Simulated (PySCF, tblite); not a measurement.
# C₅H₁₃AsSi: infrared bands, NMR shifts, electronic excitations and core binding energies in gas and solvents, part 2 of 3

tblite 0.8.0 and PySCF 2.14.0. Atoms count from 0.

## (6) TDDFT and polarisability: CAM-B3LYP/def2-SVPD

Job settings and geometry (Å):

```
{"job": {"kind": "uv", "xc": "CAM-B3LYP", "basis": "def2-SVPD", "ip": true, "dynamic": true}, "charge": 0, "multiplicity": 1}
Si     2.536257     0.689081    -0.210808
C      1.643663    -0.785715     0.576023
C      0.115184    -0.765008     0.528249
C     -0.487055    -0.607448    -0.870460
C     -1.933002    -0.142936    -0.751506
C     -1.943800     1.092784     0.141360
As    -0.702457     0.709423     1.640735
H      2.583968     0.571628    -1.701828
H      1.852612     1.976574     0.127358
H      3.944209     0.742712     0.288997
H      1.989187    -0.857523     1.621097
H      2.024076    -1.695630     0.075656
H     -0.265381    -1.698997     0.970705
H     -0.398021    -1.545502    -1.444977
H      0.080685     0.153421    -1.436586
H     -2.540374    -0.941006    -0.290080
H     -2.374342     0.062512    -1.741542
H     -1.541761     1.968115    -0.393910
H     -2.941353     1.362724     0.516456
H     -1.676628    -0.222663     2.362575
```

With the program's defaults for keys left out, this is: TDDFT CAM-B3LYP/def2-SVPD, vertical, gas phase, core orbitals frozen in the response.

The program printed:

```text
coarse grid: 71784 points
cycle   1  E = -2723.1887965577  dE = -1.677e-01  |g| = 3.462e-01  |ddm| = 6.190e+00
cycle   2  E = -2723.2025405933  dE = -1.374e-02  |g| = 2.757e-01  |ddm| = 9.693e-01
cycle   3  E = -2723.2176910441  dE = -1.515e-02  |g| = 5.229e-02  |ddm| = 4.474e-01
cycle   4  E = -2723.2183819121  dE = -6.909e-04  |g| = 2.020e-02  |ddm| = 1.293e-01
cycle   5  E = -2723.2184915751  dE = -1.097e-04  |g| = 4.524e-03  |ddm| = 3.907e-02
cycle   6  E = -2723.2184969932  dE = -5.418e-06  |g| = 9.296e-04  |ddm| = 9.211e-03
final grid: 150880 points
cycle   7  E = -2723.2184936125  dE = -2.228e-07  |g| = 8.651e-04  |ddm| = 1.116e-02
cycle   8  E = -2723.2184935886  dE =  2.381e-08  |g| = 9.450e-04  |ddm| = 3.030e-03
cycle   9  E = -2723.2184938210  dE = -2.324e-07  |g| = 5.967e-05  |ddm| = 1.433e-03
cycle  10  E = -2723.2184938221  dE = -1.094e-09  |g| = 2.078e-05  |ddm| = 1.764e-04
cycle  11  E = -2723.2184938223  dE = -2.015e-10  |g| = 1.013e-05  |ddm| = 9.788e-05
converged SCF energy = -2723.2184938223

Static polarisability (au): isotropic 115.508, principal 103.975 114.009 128.539

Singlet excitations
state   eV       nm        f      main configurations
  1   6.0070    206.4   0.05032   H->L+1 0.73, H->L 0.13
  2   6.1211    202.6   0.07278   H->L 0.65, H->L+1 0.14
  3   6.9041    179.6   0.11289   H->L+5 0.40, H->L+2 0.13, H->L+3 0.12
  4   7.2871    170.1   0.01013   H-1->L 0.41, H->L+2 0.19, H->L+6 0.12
  5   7.3440    168.8   0.00434   H->L+2 0.25, H-1->L 0.20, H->L+5 0.13
  6   7.4276    166.9   0.00970   H-1->L+1 0.32, H->L+3 0.19, H->L+2 0.11
  7   7.6519    162.0   0.00634   H->L+3 0.26, H->L+4 0.21, H->L+5 0.14
  8   7.7085    160.8   0.04004   H->L+7 0.63, H-1->L+1 0.14
  9   7.7461    160.1   0.10815   H-1->L+1 0.37, H->L+5 0.15, H->L+4 0.13
 10   7.8994    157.0   0.02542   H->L+6 0.30, H-2->L+1 0.21, H->L+4 0.11

Triplet excitations (Tamm-Dancoff, eV): 5.0446 5.2870 6.4344 6.7193
Vertical ionisation energy (delta-SCF) = 8.7624 eV
```

Wall time 88 s (1 thread of AMD EPYC 9R45, shared host); peak memory 1.3 GiB.

The orbitals next to the gap, with their largest atomic shares:

```csv
orbital,eV,atoms
HOMO−3,-10.32,"As6 22 %, H19 17 %, C5 14 %"
HOMO−2,-9.96,"C1 21 %, C2 17 %, Si0 14 %"
HOMO−1,-9.41,"As6 24 %, C5 20 %, C2 17 %"
HOMO,-8.04,"As6 58 %, C2 11 %, C5 7 %"
LUMO,1.03,"As6 14 %, Si0 14 %, H19 10 %"
LUMO+1,1.13,"As6 29 %, C5 12 %, H10 7 %"
LUMO+2,1.57,"Si0 40 %, H7 8 %, H8 7 %"
```

With each of the 10 states as a Gaussian band of 0.4 eV half-width at 1/e, the curve within the window shown has maxima at 203 nm (ε 4,900), 178 nm (ε 5,100), 160 nm (ε 7,600) L/(mol cm). Beyond the last state computed it falls off for lack of states. The curve at chosen wavelengths:

nm, ε (L/mol/cm) and a bar:
```
      151       2211 ########
      154       4439 #################
      157       6600 ##########################
      160       7564 ##############################
      163       7039 ############################
      167       5397 #####################
      170       4668 ##################
      173       4657 ##################
      176       4960 ###################
      179       5046 ####################
      182       4682 ##################
      185       4035 ###############
      188       3478 #############
      192       3363 #############
      195       3767 ##############
      198       4350 #################
      201       4816 ###################
      204       4947 ###################
      207       4671 ##################
      210       4059 ###############
      213       3263 ############
      217       2180 ########
      220       1493 #####
      223        963 ###
      226        589 #
      229        342
```

Further results of this job:

```csv
property,computed
dipole moment (D),1.55
polarisability (Å³),17.12
HOMO–LUMO gap (eV),9.07
−ε(HOMO) (eV),8.04
C6 with itself (au),4988
```

## (7) NMR shieldings: CAM-B3LYP/pcSseg-1

Settings changed since step 6:

```diff
@@ -1,2 +1,2 @@
-{"job": {"kind": "uv", "xc": "CAM-B3LYP", "basis": "def2-SVPD", "ip": true, "dynamic": true}, "charge": 0, "multiplicity": 1}
+{"job": {"kind": "nmr", "xc": "CAM-B3LYP", "basis": "pcSseg-1", "pop": false}, "charge": 0, "multiplicity": 1}
 Si     2.536257     0.689081    -0.210808
```

With the program's defaults for keys left out, this is: GIAO CAM-B3LYP/pcSseg-1 NMR shielding, non-relativistic, gas phase.

The program printed:

```text
coarse grid: 71784 points
cycle   1  E = -2723.4129697124  dE = -2.149e-01  |g| = 7.452e-01  |ddm| = 3.993e+00
cycle   2  E = -2723.4271031131  dE = -1.413e-02  |g| = 5.326e-01  |ddm| = 5.684e-01
cycle   3  E = -2723.4533826410  dE = -2.628e-02  |g| = 9.861e-02  |ddm| = 3.640e-01
cycle   4  E = -2723.4549839558  dE = -1.601e-03  |g| = 2.434e-02  |ddm| = 1.078e-01
cycle   5  E = -2723.4551393659  dE = -1.554e-04  |g| = 6.318e-03  |ddm| = 2.631e-02
cycle   6  E = -2723.4551485032  dE = -9.137e-06  |g| = 1.722e-03  |ddm| = 8.435e-03
final grid: 150880 points
cycle   7  E = -2723.4551597194  dE = -2.442e-07  |g| = 1.740e-03  |ddm| = 4.588e-03
cycle   8  E = -2723.4551596522  dE =  6.725e-08  |g| = 1.930e-03  |ddm| = 3.325e-03
cycle   9  E = -2723.4551603629  dE = -7.107e-07  |g| = 1.128e-04  |ddm| = 1.603e-03
cycle  10  E = -2723.4551603662  dE = -3.275e-09  |g| = 3.266e-05  |ddm| = 1.788e-04
cycle  11  E = -2723.4551603665  dE = -2.801e-10  |g| = 1.119e-05  |ddm| = 4.586e-05
converged SCF energy = -2723.4551603665

GIAO shielding tensors (ppm)
atom      isotropic    diamagn.    paramagn.     s11        s22        s33       span
  0 Si     418.679     877.937    -459.258    395.940    401.512    458.584     62.644
  1 C      170.504     247.508     -77.004    156.564    164.472    190.476     33.913
  2 C      148.402     245.871     -97.469    115.917    157.000    172.289     56.372
  3 C      142.567     247.503    -104.935    115.876    152.147    159.678     43.802
  4 C      146.234     246.628    -100.394    119.336    154.502    164.864     45.528
  5 C      156.063     248.761     -92.698    129.383    160.111    178.695     49.313
  6 As    1420.414    2874.671   -1454.257   1169.276   1528.273   1563.693    394.417
  7 H       27.589      28.706      -1.117     23.815     26.246     32.706      8.892
  8 H       27.409      28.660      -1.251     22.989     28.496     30.742      7.753
  9 H       27.679      27.571       0.108     24.243     24.983     33.811      9.568
 10 H       30.162      29.632       0.529     24.560     28.524     37.401     12.840
 11 H       30.134      29.475       0.658     24.826     27.990     37.585     12.760
 12 H       28.673      32.478      -3.805     23.391     27.690     34.938     11.547
 13 H       29.446      31.055      -1.610     24.432     27.540     36.365     11.932
 14 H       30.345      32.761      -2.416     24.883     30.534     35.618     10.734
 15 H       29.904      30.671      -0.768     25.624     27.137     36.950     11.326
 16 H       29.246      28.972       0.274     23.615     26.554     37.568     13.953
 17 H       30.042      30.481      -0.439     25.141     27.547     37.438     12.298
 18 H       29.622      29.083       0.539     24.149     26.596     38.121     13.972
 19 H       28.106      31.000      -2.894     21.819     23.562     38.936     17.117
```

Run time: 29 s. Hardware: 1 thread of AMD EPYC 9R45, shared host; peak memory 1.2 GiB.

This run: δ C3 39.9, C4 36.2, C2 34.0, C5 26.4, H7 3.77, H19 3.22 ppm (means over like atoms).

## (8) X-ray photoelectron lines: SCAN, X2C

Settings changed since step 7:

```diff
@@ -1,2 +1,2 @@
-{"job": {"kind": "nmr", "xc": "CAM-B3LYP", "basis": "pcSseg-1", "pop": false}, "charge": 0, "multiplicity": 1}
+{"job": {"kind": "xps"}, "charge": 0, "multiplicity": 1}
 Si     2.536257     0.689081    -0.210808
```

With the program's defaults for keys left out, this is: delta-SCF UKS SCAN, pcX-2 on the ionised atom, pcseg-1 elsewhere, spin-free X2C.

The program printed:

```text
ground state, core basis on atom 0 (Si), 222 functions
  cycle   1  E = -2743.74855233  |g| = 5.38e-01
  cycle   2  E = -2743.63242414  |g| = 8.25e-01
  cycle   3  E = -2743.82684172  |g| = 1.08e-01
  cycle   4  E = -2743.83003351  |g| = 4.59e-02
  cycle   5  E = -2743.83058907  |g| = 1.30e-02
  cycle   6  E = -2743.83063143  |g| = 5.23e-03
  cycle   7  E = -2743.83063866  |g| = 1.31e-03
  cycle   8  E = -2743.83063861  |g| = 4.08e-04
  E(ground) = -2743.73550746 Eh
hole in Si 1s of atom 0
  cycle   1  E = -2674.91588444  |g| = 4.35e+00
  cycle   2  E = -2674.10550915  |g| = 2.37e+00
  cycle   3  E = -2674.84107494  |g| = 1.23e+00
  cycle   4  E = -2675.95600344  |g| = 2.06e-01
  cycle   5  E = -2675.95901017  |g| = 1.80e-01
  cycle   6  E = -2675.97609259  |g| = 5.45e-02
  cycle   7  E = -2675.97757893  |g| = 2.09e-02
  cycle   8  E = -2675.97781771  |g| = 6.04e-03
  cycle   9  E = -2675.97783748  |g| = 1.36e-03
  cycle  10  E = -2675.97783686  |g| = 4.81e-04
  E(ion) = -2675.89059231 Eh   <S^2> = 0.7524   hole on atom = 1.000   binding energy = 1846.154 eV
hole in Si 2p of atom 0
  cycle   1  E = -2739.57500570  |g| = 1.23e+00
  cycle   2  E = -2738.86848207  |g| = 1.37e+00
  cycle   3  E = -2739.78868839  |g| = 3.87e-01
  cycle   4  E = -2739.89739500  |g| = 9.19e-02
  cycle   5  E = -2739.90012988  |g| = 5.89e-02
  cycle   6  E = -2739.90193293  |g| = 2.04e-02
  cycle   7  E = -2739.90215822  |g| = 7.10e-03
  cycle   8  E = -2739.90218570  |g| = 2.25e-03
  cycle   9  E = -2739.90218993  |g| = 6.40e-04
  cycle  10  E = -2739.90218828  |g| = 2.49e-04
  E(ion) = -2739.81826482 Eh   <S^2> = 0.7522   hole on atom = 1.002   binding energy = 106.594 eV
  2p3/2 = 106.395 eV   2p1/2 = 107.019 eV
ground state, core basis on atom 1 (C), 211 functions
  cycle   1  E = -2743.73744316  |g| = 6.04e-02
  cycle   2  E = -2743.73743003  |g| = 2.46e-02
  cycle   3  E = -2743.73751202  |g| = 1.94e-02
  cycle   4  E = -2743.73760902  |g| = 4.01e-03
  cycle   5  E = -2743.73761087  |g| = 6.80e-04
  cycle   6  E = -2743.73761090  |g| = 1.76e-04
  E(ground) = -2743.68349205 Eh
hole in C 1s of atom 1
  cycle   1  E = -2732.49344396  |g| = 1.51e+00
  cycle   2  E = -2731.54062460  |g| = 1.97e+00
  cycle   3  E = -2733.00383256  |g| = 3.88e-01
  cycle   4  E = -2733.04864699  |g| = 2.27e-01
  cycle   5  E = -2733.07600661  |g| = 7.01e-02
  cycle   6  E = -2733.07823379  |g| = 1.59e-02
  cycle   7  E = -2733.07835368  |g| = 6.96e-03
  cycle   8  E = -2733.07837901  |g| = 2.19e-03
  cycle   9  E = -2733.07838032  |g| = 1.07e-03
  cycle  10  E = -2733.07838353  |g| = 6.45e-04
  cycle  11  E = -2733.07838309  |g| = 2.55e-04
  E(ion) = -2733.02293922 Eh   <S^2> = 0.7687   hole on atom = 1.000   binding energy = 290.088 eV
ground state, core basis on atom 2 (C), 211 functions
  cycle   1  E = -2743.73862099  |g| = 5.79e-02
  cycle   2  E = -2743.73858629  |g| = 2.02e-02
  cycle   3  E = -2743.73857861  |g| = 2.07e-02
  cycle   4  E = -2743.73869185  |g| = 1.43e-03
  cycle   5  E = -2743.73869303  |g| = 4.49e-04
  E(ground) = -2743.68459936 Eh
hole in C 1s of atom 2
  cycle   1  E = -2732.47558333  |g| = 1.53e+00
  cycle   2  E = -2731.14531026  |g| = 2.20e+00
  cycle   3  E = -2732.99250578  |g| = 4.13e-01
  cycle   4  E = -2733.05621684  |g| = 1.83e-01
  cycle   5  E = -2733.07252662  |g| = 7.08e-02
  cycle   6  E = -2733.07505215  |g| = 1.53e-02
  cycle   7  E = -2733.07517082  |g| = 7.67e-03
  cycle   8  E = -2733.07520923  |g| = 2.62e-03
  cycle   9  E = -2733.07521578  |g| = 1.11e-03
  cycle  10  E = -2733.07521580  |g| = 4.67e-04
  E(ion) = -2733.01989573 Eh   <S^2> = 0.7750   hole on atom = 1.000   binding energy = 290.201 eV
ground state, core basis on atom 3 (C), 211 functions
  cycle   1  E = -2743.73732731  |g| = 5.79e-02
  cycle   2  E = -2743.73725179  |g| = 2.32e-02
  cycle   3  E = -2743.73722354  |g| = 2.52e-02
  cycle   4  E = -2743.73738537  |g| = 4.28e-03
  cycle   5  E = -2743.73738880  |g| = 3.38e-04
  E(ground) = -2743.68378428 Eh
hole in C 1s of atom 3
  cycle   1  E = -2732.48826269  |g| = 1.52e+00
  cycle   2  E = -2731.51046502  |g| = 2.01e+00
  cycle   3  E = -2732.99743527  |g| = 3.77e-01
  cycle   4  E = -2733.04368511  |g| = 1.95e-01
  cycle   5  E = -2733.06231617  |g| = 7.21e-02
  cycle   6  E = -2733.06470874  |g| = 1.57e-02
  cycle   7  E = -2733.06482339  |g| = 8.53e-03
  cycle   8  E = -2733.06486529  |g| = 2.82e-03
  cycle   9  E = -2733.06487110  |g| = 1.36e-03
  cycle  10  E = -2733.06487244  |g| = 7.59e-04
  cycle  11  E = -2733.06487198  |g| = 2.70e-04
  E(ion) = -2733.01005273 Eh   <S^2> = 0.7693   hole on atom = 1.000   binding energy = 290.447 eV
ground state, core basis on atom 4 (C), 211 functions
  cycle   1  E = -2743.73772854  |g| = 5.85e-02
  cycle   2  E = -2743.73767080  |g| = 2.40e-02
  cycle   3  E = -2743.73769698  |g| = 2.13e-02
  cycle   4  E = -2743.73781175  |g| = 2.30e-03
  cycle   5  E = -2743.73781251  |g| = 5.13e-04
  cycle   6  E = -2743.73781461  |g| = 8.00e-05
  E(ground) = -2743.68407442 Eh
hole in C 1s of atom 4
  cycle   1  E = -2732.48842838  |g| = 1.51e+00
  cycle   2  E = -2731.56943093  |g| = 1.98e+00
  cycle   3  E = -2732.99557101  |g| = 3.74e-01
  cycle   4  E = -2733.03908916  |g| = 1.98e-01
  cycle   5  E = -2733.05952273  |g| = 6.62e-02
  cycle   6  E = -2733.06156251  |g| = 1.61e-02
  cycle   7  E = -2733.06167406  |g| = 1.02e-02
  cycle   8  E = -2733.06173564  |g| = 2.98e-03
  cycle   9  E = -2733.06174284  |g| = 1.54e-03
  cycle  10  E = -2733.06174255  |g| = 7.73e-04
  cycle  11  E = -2733.06174405  |g| = 1.77e-04
  E(ion) = -2733.00699768 Eh   <S^2> = 0.7700   hole on atom = 1.000   binding energy = 290.538 eV
ground state, core basis on atom 5 (C), 211 functions
  cycle   1  E = -2743.73864777  |g| = 5.80e-02
  cycle   2  E = -2743.73860337  |g| = 2.24e-02
  cycle   3  E = -2743.73860857  |g| = 2.14e-02
  cycle   4  E = -2743.73872017  |g| = 2.93e-03
  cycle   5  E = -2743.73872249  |g| = 4.92e-04
  E(ground) = -2743.68477448 Eh
hole in C 1s of atom 5
  cycle   1  E = -2732.48710726  |g| = 1.52e+00
  cycle   2  E = -2731.51440778  |g| = 1.99e+00
  cycle   3  E = -2733.00794792  |g| = 3.79e-01
  cycle   4  E = -2733.06075160  |g| = 1.62e-01
  cycle   5  E = -2733.07307948  |g| = 7.65e-02
  cycle   6  E = -2733.07614323  |g| = 1.65e-02
  cycle   7  E = -2733.07629325  |g| = 7.08e-03
  cycle   8  E = -2733.07632572  |g| = 2.76e-03
  cycle   9  E = -2733.07633017  |g| = 1.23e-03
  cycle  10  E = -2733.07633566  |g| = 5.65e-04
  cycle  11  E = -2733.07633206  |g| = 1.34e-04
  E(ion) = -2733.02163682 Eh   <S^2> = 0.7735   hole on atom = 1.000   binding energy = 290.159 eV
```

Wall time 56 s (1 thread of AMD EPYC 9R45, shared host); peak memory 0.68 GiB.

The holes in one table. −ε is the ground-state orbital energy:

```csv
hole,stands for,environment,ΔSCF (eV; 2p as the shell's mean),−ε (eV),⟨S²⟩
Si1s on Si0,Si0,"silicon bonded to C, 3 H",1846.15,1793.1,0.752
Si2p on Si0,Si0,"silicon bonded to C, 3 H",106.60,95.9,0.752
C1s on C1,C1,sp3 CH2 bonded to Si,290.09,273.6,0.769
C1s on C2,C2,sp3 CH bonded to As,290.20,274.1,0.775
C1s on C3,C3,sp3 CH2 in a ring,290.45,273.8,0.769
C1s on C4,C4,sp3 CH2 in a ring,290.54,273.8,0.770
C1s on C5,C5,sp3 CH2 bonded to As,290.16,273.8,0.774
```

With the spin-orbit splitting: Si0 2p3/2 106.40, 2p1/2 107.02 eV. The table gives each 2p level as the mean over the whole 2p shell (two parts 2p3/2, one part 2p1/2), which differs a little from the single hole in the log.

[end of part 2 of 3]
